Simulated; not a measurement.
**CoSi2: from a guess to a relaxed structure**

The task: take a trial cell of CoSi2 to zero force and stress.

Method: DFT PBE, scalar-relativistic, plane waves, PAW.

### Step 1. The structure to begin with

It takes space group P6/mmm (No. 191, hexagonal). The conventional cell has a = 3.685 Å, b = 3.685 Å, c = 8.403 Å, α = 90.00°, β = 90.00°, γ = 120.00°. Co (site symmetry -6m2) is surrounded by 3 Co at 2.13 Å and 3 Si at 2.13 Å. Si (site symmetry 6mm) has 1 Si at 1.85 Å as nearest neighbours. Si (site symmetry 6/mmm) is surrounded by 2 Si at 1.85 Å. Around Si (site symmetry 6/mmm) lie 6 Co at 2.13 Å and 2 Si at 2.35 Å.

Coordinates:

```xyz
6
Lattice="3.6855 0.0000 0.0000 -1.8427 3.1917 0.0000 0.0000 0.0000 8.4029" Properties=species:S:1:pos:R:3 pbc="T T T"
Co    0.0000    2.1278    0.0000
Co    1.8427    1.0639    0.0000
Si    0.0000    0.0000    6.0496
Si    0.0000    0.0000    2.3533
Si    0.0000    0.0000    4.2015
Si    0.0000    0.0000    0.0000
```

Recipe of the guess: random cell by space group and Wyckoff sites (P6/mmm, No. 191). The dimensions are guesses.

### Step 2. A first look at the guess

The input, input.yaml:

```yaml
crystal:
  lattice:
    - [3.68549859, 0.0, 0.0]
    - [-1.8427493, 3.19173541, 0.0]
    - [0.0, 0.0, 8.40292468]
  atoms:
    - { symbol: Co, position: [0.33333333, 0.66666667, 0.0], spin: 3.0 }
    - { symbol: Co, position: [0.66666667, 0.33333333, 0.0], spin: 3.0 }
    - { symbol: Si, position: [0.0, 0.0, 0.71993867] }
    - { symbol: Si, position: [0.0, 0.0, 0.28006133] }
    - { symbol: Si, position: [0.0, 0.0, 0.5] }
    - { symbol: Si, position: [0.0, 0.0, 0.0] }
basis:
  ecutwfc: 420
kpoints:
  mp_grid: { grid: [6, 6, 2] }
hamiltonian:
  xc: pbe
scf:
  occupations: { method: gaussian, width: 0.1 }
  lower_state_search: "off"
output:
  forces: true
  stress: true
  eigenvalues: true
  populations: true
magnetization:
  spin_polarized: true
```

On the command line:

```console
> dft run input.yaml --threads 1 --pin off --max-ram 2560MiB --backend cpu --events-out ev --progress --plain --runs-dir out
```

Log, shortened:

```text
[...]
SCF converged after 16 iterations
Magnetization: 1.9601 μB (25.9800 up, 24.0200 down)
Absolute magnetization: 2.2715 μB (∫|ρ↑−ρ↓|, with the PAW one-centre terms)
Spin contamination: 0.0864 ħ² per cell (⟨S²⟩ above its minimum at these occupations)
Per-site moments (μB) at R_I (Å): [(1.007833870451478, 0.8777272370008626), (1.007833870451477, 0.8777272370008626), (0.004956123629383066, 0.7623528322696176), (0.004956123629383012, 0.7623528322696174), (-0.004917979025108646, 0.7623528322696174), (-0.014914722799182607, 0.8777272370008626)]
Free energy (F): -12784.759451 eV
[...]
E sigma→0 (E₀):  -12784.747812 eV
Entropy (-TS):   -0.023276 eV (-3.879 meV/atom)
[...]
  atom   4  Si     0.00000000    -0.00000000    -9.61871463
  atom   5  Si     0.00000000     0.00000000     0.00000000
  atom   6  Si     0.00000000    -0.00000000     0.00000000
[...]
--- Stress (GPa, compression-positive) ---
       31.820388       0.000000       0.000000
       -0.000000      31.820388      -0.000000
        0.000000      -0.000000      61.111607
  P = ⅓ Tr σ = 41.5841 GPa (415.841 kbar)
--- Band table (eV; the first three rows and the last of 28) ---
[...]
--- Löwdin populations: 6 sites ---
  site symbol       q [e]    m [muB]
     0     Co     16.5924     1.0378
     1     Co     16.5924     1.0378
     2     Si      3.9424    -0.0020
     3     Si      3.9424    -0.0020
     4     Si      4.0156    -0.0477
     5     Si      4.3292    -0.0085
  spilling = 0.011709 (of n_electrons = 50.000000)
```

It took 4.1 s on 1 thread of AMD EPYC 9R45 (Zen 5), shared host; peak memory 0.44 GiB.

By site:

```tsv
atom	moment in the atom's sphere (μB)	Löwdin electrons
Co1	1.01	16.59
Co2	1.01	16.59
Si3	0.00	3.94
Si4	0.00	3.94
Si5	0.00	4.02
Si6	-0.01	4.33
```

The Löwdin counts miss 0.59 of the 50 electrons, which the atomic orbitals do not span, so they are no charges.

From the probe: pressure 41.6 GPa, largest force 9.62 eV/Å, gap on this mesh none (metal). A cheap, loose relaxation comes first.

### Step 3. A loose first relaxation

Edit input.yaml of step 2 so:

```diff
@@ -28 +28,6 @@
   spin_polarized: true
+relax:
+  adjacent_minimum: "off"
+  f_tol: 0.04
+  max_steps: 70
+  cell: { stress_tol: 0.4 }
```

On the command line:

```console
> dft run input.yaml --threads 1 --pin off --max-ram 2560MiB --backend cpu --events-out ev --progress --plain --runs-dir out
```

Log:

```text
Warning: RAYON_NUM_THREADS=1 ignored (pool sized by the plan → 1); use --threads N
Engine: dft, x86_64-unknown-linux-gnu
Pseudopotentials: kind: paw
Pseudopotential: Co, paw, valence charge 17, recommended cutoff 420 eV (normal), Co.paw
Pseudopotential: Si, paw, valence charge 4, recommended cutoff 420 eV (normal), Si.paw
Functional definition: PBE
  parameter kappa = 0.804
  parameter beta = 0.06672455060314922
  exchange = pbe_x(kappa = kappa, mu = beta*pi^2/3)
  correlation = pbe_c(beta = beta)
Crystal: 6 atoms, lattice volume = 98.845 Å³
Basis set: ecut = 420 eV, 1961 PW (Γ), exchange–correlation on 50×50×120 points (8 copies of the dense FFT grid, shifted against one another)
Bands: 34, of which v1, the nominal top of the filled ones, is band 25 counted from 1 (24 counted from 0)
Symmetry: 24 space group operations
Space group: P6/mmm (ITA 191), of the structure as read, at distance tolerance 4.6e-5 Å
Magnetic group: BNS 191.233 (UNI 1463), of the structure as read, at distance tolerance 4.6e-5 Å
k-points: 14 of 72
Non-local potential: Co, projectors of the file, l = 0: 3, l = 1: 2, l = 2: 3, l = 3: 1
Non-local potential: Si, projectors of the file, l = 0: 2, l = 1: 2, l = 2: 2
PAW form: soft (Blöchl's): semilocal exchange-correlation on the pseudo side does not see the compensation charge
PAW one-centre angular grid: Co, 590 points (default); XC on 64 Gauss nodes
PAW one-centre angular grid: Si, 110 points (default); XC on 64 Gauss nodes
Initial density: superposition of atomic densities (chi_scale 0.1, normalization cell)
Starting moments: Σ|m| = 6 μB on 2 of 6 sites
Initial wavefunctions: pseudopotential atomic-orbital guess
Functional: x = pbe(κ = 0.804, μ = 0.2195149727645171), c = pbe(β = 0.06672455060314922)
SCF iter   1: F=—  HF=-12789.644179 eV  |F-HF|=—  |Δ(HF+E_count)|=         —  Δρ=2.59e-1 (↑6.03e-2 ↓2.59e-1)  dr2=1.04e2  dr2_m=2.14e1  M=0.984 μB ∫|m|=1.290 μB  β_m=0.30  ethr=3.10e-3  ⟨swp⟩=7.2  Hψ=4612  notcnv=0
preconditioner: auto → Kerker (q_TF=auto, 2.435 Å⁻¹)  [metal: Δε(μ)=0.009 eV  Ē_g=8.254 eV  σ=0.100 eV  W_gap=0.05  n_scr=24 (ndim 8)  ℏωp=21.8 eV  f_vac=0.000  D(μ)=5.46/eV (n_scr^D=50)]
spin=Collinear: Kerker preconditioning applied to the charge; magnetization (m = ρ↑ − ρ↓) channel mixes plain (no charge-response kernel on spin).
SCF iter   2: F=—  HF=-12788.161049 eV  |F-HF|=—  |Δ(HF+E_count)|=    1.48e0  Δρ=1.50e-1 (↑1.50e-1 ↓6.73e-2)  dr2=2.91e1  dr2_m=2.27e0  M=4.145 μB ∫|m|=4.416 μB  β_m=0.30  ethr=3.10e-3  ⟨swp⟩=3.4  Hψ=2359  notcnv=0  defer=77
SCF iter   3: F=—  HF=-12785.149606 eV  |F-HF|=—  |Δ(HF+E_count)|=    3.01e0  Δρ=9.06e-2 (↑8.33e-2 ↓9.06e-2)  dr2=6.73e0  dr2_m=6.48e0  M=2.774 μB ∫|m|=3.235 μB  β_m=0.30  ethr=3.10e-3  ⟨swp⟩=3.0  Hψ=2177  notcnv=0  defer=72
Mixer restart at iter 3: flushing history
spin-set hold released at iteration 3 (the charge has settled, or the pull on large starting moments outlasts its swing): the magnetisation degrees of freedom join the quasi-Newton model from the next iteration; the mixer history was flushed
SCF iter   4: F=—  HF=-12785.027582 eV  |F-HF|=—  |Δ(HF+E_count)|=   1.22e-1  Δρ=6.54e-2 (↑6.54e-2 ↓6.21e-2)  dr2=3.63e0  dr2_m=3.45e0  M=2.738 μB ∫|m|=3.186 μB  β_m=0.65  ethr=3.10e-3  ⟨swp⟩=1.9  Hψ=1239  notcnv=0  defer=68
SCF iter   5: F=—  HF=-12785.226340 eV  |F-HF|=—  |Δ(HF+E_count)|=   1.99e-1  Δρ=8.49e-2 (↑1.05e-2 ↓8.49e-2)  dr2=1.11e1  dr2_m=1.34e0  M=1.590 μB ∫|m|=1.975 μB  β_m=0.43  ethr=3.10e-3  ⟨swp⟩=2.9  Hψ=1693  notcnv=0  defer=69
SCF iter   6: F=—  HF=-12784.746109 eV  |F-HF|=—  |Δ(HF+E_count)|=   4.80e-1  Δρ=1.17e-2 (↑1.17e-2 ↓4.64e-3)  dr2=1.10e-1  dr2_m=3.58e-2  M=2.176 μB ∫|m|=2.541 μB  β_m=0.71  ethr=3.10e-3  ⟨swp⟩=2.2  Hψ=1619  notcnv=0  defer=84
SCF iter   7: F=—  HF=-12784.760075 eV  |F-HF|=—  |Δ(HF+E_count)|=   1.40e-2  Δρ=7.65e-3 (↑5.82e-3 ↓7.65e-3)  dr2=1.80e-1  dr2_m=2.81e-3  M=2.122 μB ∫|m|=2.439 μB  β_m=0.71  ethr=2.19e-4  ⟨swp⟩=2.2  Hψ=1317  notcnv=0  defer=79
SCF iter   8: F=—  HF=-12784.757430 eV  |F-HF|=—  |Δ(HF+E_count)|=   2.65e-3  Δρ=1.56e-3 (↑7.63e-4 ↓1.56e-3)  dr2=2.72e-3  dr2_m=7.25e-4  M=2.025 μB ∫|m|=2.312 μB  β_m=0.79  ethr=2.19e-4  ⟨swp⟩=1.7  Hψ=1059  notcnv=0  defer=79
SCF iter   9: F=—  HF=-12784.761579 eV  |F-HF|=—  |Δ(HF+E_count)|=   4.15e-3  Δρ=5.56e-3 (↑2.10e-3 ↓5.56e-3)  dr2=6.93e-2  dr2_m=3.35e-3  M=1.957 μB ∫|m|=2.255 μB  β_m=0.79  ethr=5.43e-6  ⟨swp⟩=2.0  Hψ=1598  notcnv=0  defer=79
SCF iter  10: F=—  HF=-12784.759422 eV  |F-HF|=—  |Δ(HF+E_count)|=   2.16e-3  Δρ=8.77e-4 (↑8.77e-4 ↓5.95e-4)  dr2=1.04e-3  dr2_m=6.81e-5  M=1.965 μB ∫|m|=2.278 μB  β_m=0.72  ethr=5.43e-6  ⟨swp⟩=2.0  Hψ=1697  notcnv=0  defer=79
SCF iter  11: F=—  HF=-12784.759489 eV  |F-HF|=—  |Δ(HF+E_count)|=   6.68e-5  Δρ=1.49e-4 (↑1.49e-4 ↓1.11e-4)  dr2=4.90e-5  dr2_m=4.35e-6  M=1.962 μB ∫|m|=2.272 μB  β_m=0.86  ethr=2.09e-6  ⟨swp⟩=1.2  Hψ=1069  notcnv=0  defer=79
SCF iter  12: F=—  HF=-12784.759450 eV  |F-HF|=—  |Δ(HF+E_count)|=   3.91e-5  Δρ=7.05e-5 (↑3.15e-5 ↓7.05e-5)  dr2=1.18e-5  dr2_m=6.03e-7  M=1.959 μB ∫|m|=2.270 μB  β_m=0.88  ethr=9.80e-8  ⟨swp⟩=2.1  Hψ=1261  notcnv=0  defer=79
SCF iter  13: F=—  HF=-12784.759451 eV  |F-HF|=—  |Δ(HF+E_count)|=   7.99e-7  Δρ=3.58e-5 (↑2.24e-5 ↓3.58e-5)  dr2=4.85e-6  dr2_m=5.77e-8  M=1.959 μB ∫|m|=2.270 μB  β_m=0.94  ethr=2.36e-8  ⟨swp⟩=1.0  Hψ=873  notcnv=0  defer=79
SCF iter  14: F=—  HF=-12784.759451 eV  |F-HF|=—  |Δ(HF+E_count)|=   2.85e-9  Δρ=6.47e-6 (↑6.47e-6 ↓3.84e-6)  dr2=1.81e-7  dr2_m=6.10e-9  M=1.960 μB ∫|m|=2.271 μB  β_m=0.97  ethr=9.69e-9  ⟨swp⟩=1.0  Hψ=873  notcnv=0  defer=79
SCF iter  15: F=—  HF=-12784.759451 eV  |F-HF|=—  |Δ(HF+E_count)|=   2.73e-8  Δρ=4.93e-6 (↑4.93e-6 ↓3.98e-6)  dr2=1.09e-7  dr2_m=6.28e-10  M=1.960 μB ∫|m|=2.271 μB  β_m=0.98  ethr=2.00e-10  ⟨swp⟩=10.9  Hψ=4157  notcnv=0
SCF iter  16: F=-12784.759451 eV  HF=-12784.759451 eV  |F-HF|=7.53e-8  |Δ(HF+E_count)|=   2.71e-9  Δρ=6.04e-6 (↑2.36e-6 ↓6.04e-6)  dr2=8.13e-8  dr2_m=3.58e-9  M=1.960 μB ∫|m|=2.271 μB  ethr=2.00e-10  ⟨swp⟩=3.1  Hψ=2448  notcnv=0
SCF 1 converged in 16 iterations: F = -12784.759451 eV  dr2 = 8.13e-8
relax step   1: F+E_penalty+E_count = -12784.75945061 eV  Δ(F+E_penalty+E_count) = +0.000e0 eV  max|allowed force component| = 9.619e0 eV/Å  Δτ_max = 0.0000 Å  P = +41.584 GPa  Ω = 98.845 Å³  (16 SCF iters, dr2 threshold 1.00e-7 eV, accepted)
[... from here on, the SCF cycles and remarks between the steps are left out ...]
relax step   2: F+E_penalty+E_count = -12788.41460716 eV  Δ(F+E_penalty+E_count) = -3.655e0 eV  max|allowed force component| = 2.118e0 eV/Å  Δτ_max = 0.1405 Å  P = +15.360 GPa  Ω = 111.124 Å³  energy of the carried Pulay correction = -4.677e-3 eV  (11 SCF iters, dr2 threshold 6.00e-7 eV, accepted)
relax step   3: F+E_penalty+E_count = -12789.12236590 eV  Δ(F+E_penalty+E_count) = -7.078e-1 eV  max|allowed force component| = 8.846e-1 eV/Å  Δτ_max = 0.0414 Å  P = +4.899 GPa  Ω = 120.890 Å³  energy of the carried Pulay correction = -8.026e-3 eV  (13 SCF iters, dr2 threshold 6.00e-7 eV, accepted)
relax step   4: F+E_penalty+E_count = -12789.23567337 eV  Δ(F+E_penalty+E_count) = -1.133e-1 eV  max|allowed force component| = 1.709e-1 eV/Å  Δτ_max = 0.0622 Å  P = -1.824 GPa  Ω = 129.357 Å³  energy of the carried Pulay correction = -1.070e-2 eV  (13 SCF iters, dr2 threshold 6.00e-7 eV, accepted)
relax step   5: F+E_penalty+E_count = -12789.25435396 eV  Δ(F+E_penalty+E_count) = -1.868e-2 eV  max|allowed force component| = 1.371e-2 eV/Å  Δτ_max = 0.0139 Å  P = -0.025 GPa  Ω = 126.767 Å³  energy of the carried Pulay correction = -9.904e-3 eV  (10 SCF iters, dr2 threshold 6.00e-7 eV, accepted)
relax step   6: F+E_penalty+E_count = -12789.33181708 eV  Δ(F+E_penalty+E_count) = -7.746e-2 eV  max|allowed force component| = 8.918e-3 eV/Å  Δτ_max = 0.0000 Å  P = +1.213 GPa  Ω = 126.767 Å³  stress off target by 1.50e0 GPa  SCF on the basis re-selected at this cell (its energy is not comparable with the rows above)  (11 SCF iters)
relax step   7: F+E_penalty+E_count = -12789.33891703 eV  Δ(F+E_penalty+E_count) = -7.100e-3 eV  max|allowed force component| = 2.660e-2 eV/Å  Δτ_max = 0.0020 Å  P = +0.235 GPa  Ω = 128.412 Å³  energy of the carried Pulay correction = -4.693e-4 eV  (9 SCF iters, dr2 threshold 6.00e-7 eV, accepted)
relax step   8: F+E_penalty+E_count = -12789.33932449 eV  Δ(F+E_penalty+E_count) = -4.075e-4 eV  max|allowed force component| = 2.666e-2 eV/Å  Δτ_max = 0.0000 Å  P = +0.232 GPa  Ω = 128.412 Å³  stress off target by 2.70e-1 GPa  SCF on the basis re-selected at this cell (its energy is not comparable with the rows above)  (5 SCF iters)
basis re-selected at this cell: Δ(F+E_penalty+E_count) = -4.075e-4 eV, ΔP = -0.003 GPa vs the last step (what re-selecting the basis moved, of the pressure what is left beyond the Pulay correction that the steps carried, after the strain that the cell walked since its last selection, with what the two solves' SCF thresholds leave and, on support functions, any second-order correction that the steps lacked; it is no measure of the basis error at this ecutwfc). This SCF's stress stands 2.70e-1 GPa from its target on what of the cell is left free (relax.cell.stress_tol is 4.00e-1 GPa) and its largest allowed force component is 2.67e-2 eV/Å (relax.f_tol is 4.00e-2 eV/Å): within both
SCF converged after 5 iterations
Magnetization: 2.1843 μB (26.0922 up, 23.9078 down)
Absolute magnetization: 3.1819 μB (∫|ρ↑−ρ↓|, with the PAW one-centre terms)
Spin contamination: 0.2481 ħ² per cell (⟨S²⟩ above its minimum at these occupations)
Per-site moments (μB) at R_I (Å): [(1.314530260076019, 0.9538872192295708), (1.3145302600760196, 0.9538872192295708), (-0.03504781819992156, 0.9438864796166848), (-0.0350478181999214, 0.9438864796166854), (-0.05509410687493379, 0.9438864796166848), (-0.03698776608503093, 0.953887219229571)]
Free energy (F): -12789.339324 eV
Harris-Foulkes:  -12789.339324 eV  (|F-HF|=4.18e-8)
Internal energy: -12789.316834 eV  (E = F + TS)
E sigma→0 (E₀):  -12789.328079 eV
Entropy (-TS):   -0.022490 eV (-3.748 meV/atom)
Fermi energy:    6.230968 eV
--- Per-component energies (eV) ---
  E_band       = -887.521834
  E_kinetic    = 1062.517686
  E_local      = -15046.679437  (includes V_loc(G=0)·N_el)
  E_nonlocal   = 1021.411633
  E_hartree    = 6831.036465
  E_xc         = -533.299647
  E_vxc        = -589.662645  (∫ρ·V_xc dr)
  E_paw        = -5085.928062  (= ΣΔE_a)
  E_vpaw       = -997.182263  (= ΣTr[D̂ρ^β])
  E_aug_tail   = 0.000190  (compensation charges beyond the density's cutoff)
  E_ewald      = -1038.375662
  E_smearing   = -0.022490  (= −TS)
  E_closure    = 0.000000  (closes the sum)
  Σ components = -12789.339324   (vs F -12789.339324, Δ=0.00e0)
--- Forces (eV/Å), atoms counted from 1 ---
  atom   1  Co    -0.00000000     0.00000000     0.00000000
  atom   2  Co     0.00000000    -0.00000000    -0.00000000
  atom   3  Si    -0.00000000     0.00000000    -0.02665544
  atom   4  Si     0.00000000    -0.00000000     0.02665544
  atom   5  Si    -0.00000000     0.00000000     0.00000000
  atom   6  Si    -0.00000000     0.00000000     0.00000000
  max |Σ_I F_I| component: 6.94e-18 eV/Å
--- Stress (GPa, compression-positive) ---
        0.212790      -0.000000      -0.000000
       -0.000000       0.212790       0.000000
       -0.000000       0.000000       0.269726
  P = ⅓ Tr σ = 0.2318 GPa (2.318 kbar)
--- Band table (eV; the first three rows and the last of 28) ---
  k-point 0 ↑: bands = ["-89.4612", "-89.3909", "-52.9409", "-52.9409", "-52.7010", "-52.7010", "-52.5668", "-52.5113", "-5.1017", "-2.8981", "-2.5031", "1.6636", "1.6636", "1.7147", "1.7221", "3.5468", "3.5468", "3.6170", "3.6170", "4.5596", "4.5596", "4.9047", "5.1738", "6.9980", "6.9980", "7.9532", "8.0994", "8.0994", "9.2840", "9.2840", "9.3142", "9.8529", "10.3094", "10.3094"]
[... 3 lines left out ...]
--- Relaxed structure (6 steps of the walk, 6 accepted, 2 SCFs on fresh bases) ---
  F+E_penalty+E_count = -12789.33932449 eV   max|allowed force component| = 2.666e-2 eV/Å   (the final SCF, on the basis selected at the relaxed cell)
  cell:  # Å, volume = 128.4117 Å³
    - [4.00528758399081, 3.1372333138368036e-9, -8.57128149029054e-34]
    - [-2.002643794712329, 3.4686807956298233, 4.618011535161223e-34]
    - [-1.954249362907597e-33, 8.750370281675808e-35, 9.242861660645621]
  atoms:
    - { symbol: Co, position: [0.3333333333333333, 0.6666666666666666, 1.3762854736404368e-19] }
    - { symbol: Co, position: [0.6666666666666665, 0.3333333333333333, 1.3762854736404368e-19] }
    - { symbol: Si, position: [-8.377325237247784e-35, 2.635735086384948e-34, 0.7475650649731532] }
    - { symbol: Si, position: [6.382392445072417e-35, -3.121816596431485e-34, 0.2524349350268468] }
    - { symbol: Si, position: [2.603340818763784e-35, 8.2550049558103e-35, 0.5000000000000001] }
    - { symbol: Si, position: [-3.7315128853981455e-35, -1.801853870742258e-35, 1.3762854736404368e-19] }
--- Löwdin populations: 6 sites ---
  site symbol       q [e]    m [muB]
     0     Co     16.5302     1.3301
     1     Co     16.5302     1.3301
     2     Si      3.9883    -0.1053
     3     Si      3.9883    -0.1053
     4     Si      4.0085    -0.1505
     5     Si      4.4190    -0.0371
  spilling = 0.010712 (of n_electrons = 50.000000)
```

It took 27 s on 1 thread of AMD EPYC 9R45 (Zen 5), shared host; peak memory 0.49 GiB.

Step by step:

| step | energy from step 1 (eV/cell) | largest force component (eV/Å) | pressure (GPa) | volume (Å³) |
| --- | --- | --- | --- | --- |
| 1 | 0.0000 | 9.6187 | 41.58 | 98.84 |
| 2 | -3.6552 | 2.1177 | 15.36 | 111.12 |
| 3 | -4.3629 | 0.8846 | 4.90 | 120.89 |
| 4 | -4.4762 | 0.1709 | -1.82 | 129.36 |
| 5 | -4.4949 | 0.0137 | -0.03 | 126.77 |
| 6 | -4.5724 | 0.0089 | 1.21 | 126.77 |
| 7 | -4.5795 | 0.0266 | 0.23 | 128.41 |
| 8 | -4.5799 | 0.0267 | 0.23 | 128.41 |

Step 1 is the start. Steps 6, 8 each repeat the geometry before them on a plane-wave basis chosen anew, so the energy can jump there without any move.

|  | before | after | change |
| --- | --- | --- | --- |
| a (Å) | 3.685 | 4.005 | +8.7 % |
| b (Å) | 3.685 | 4.005 | +8.7 % |
| c (Å) | 8.403 | 9.243 | +10.0 % |
| volume (Å³/atom) | 16.47 | 21.40 | +29.9 % |
| shortest distance (Å) | 1.848 | 2.288 | +23.8 % |
| space group (0.01 Å) | P6/mmm | P6/mmm | same |

The run keeps the 24 symmetry operations of the start, so it could not have lowered the symmetry.

Per atom:

```tsv
atom	moment in the atom's sphere (μB)	Löwdin electrons
Co1	1.31	16.53
Co2	1.31	16.53
Si3	-0.04	3.99
Si4	-0.04	3.99
Si5	-0.06	4.01
Si6	-0.04	4.42
```

The Löwdin counts miss 0.54 of the 50 electrons, which the atomic orbitals do not span, so they are no charges.

[end of part 1 of 3]
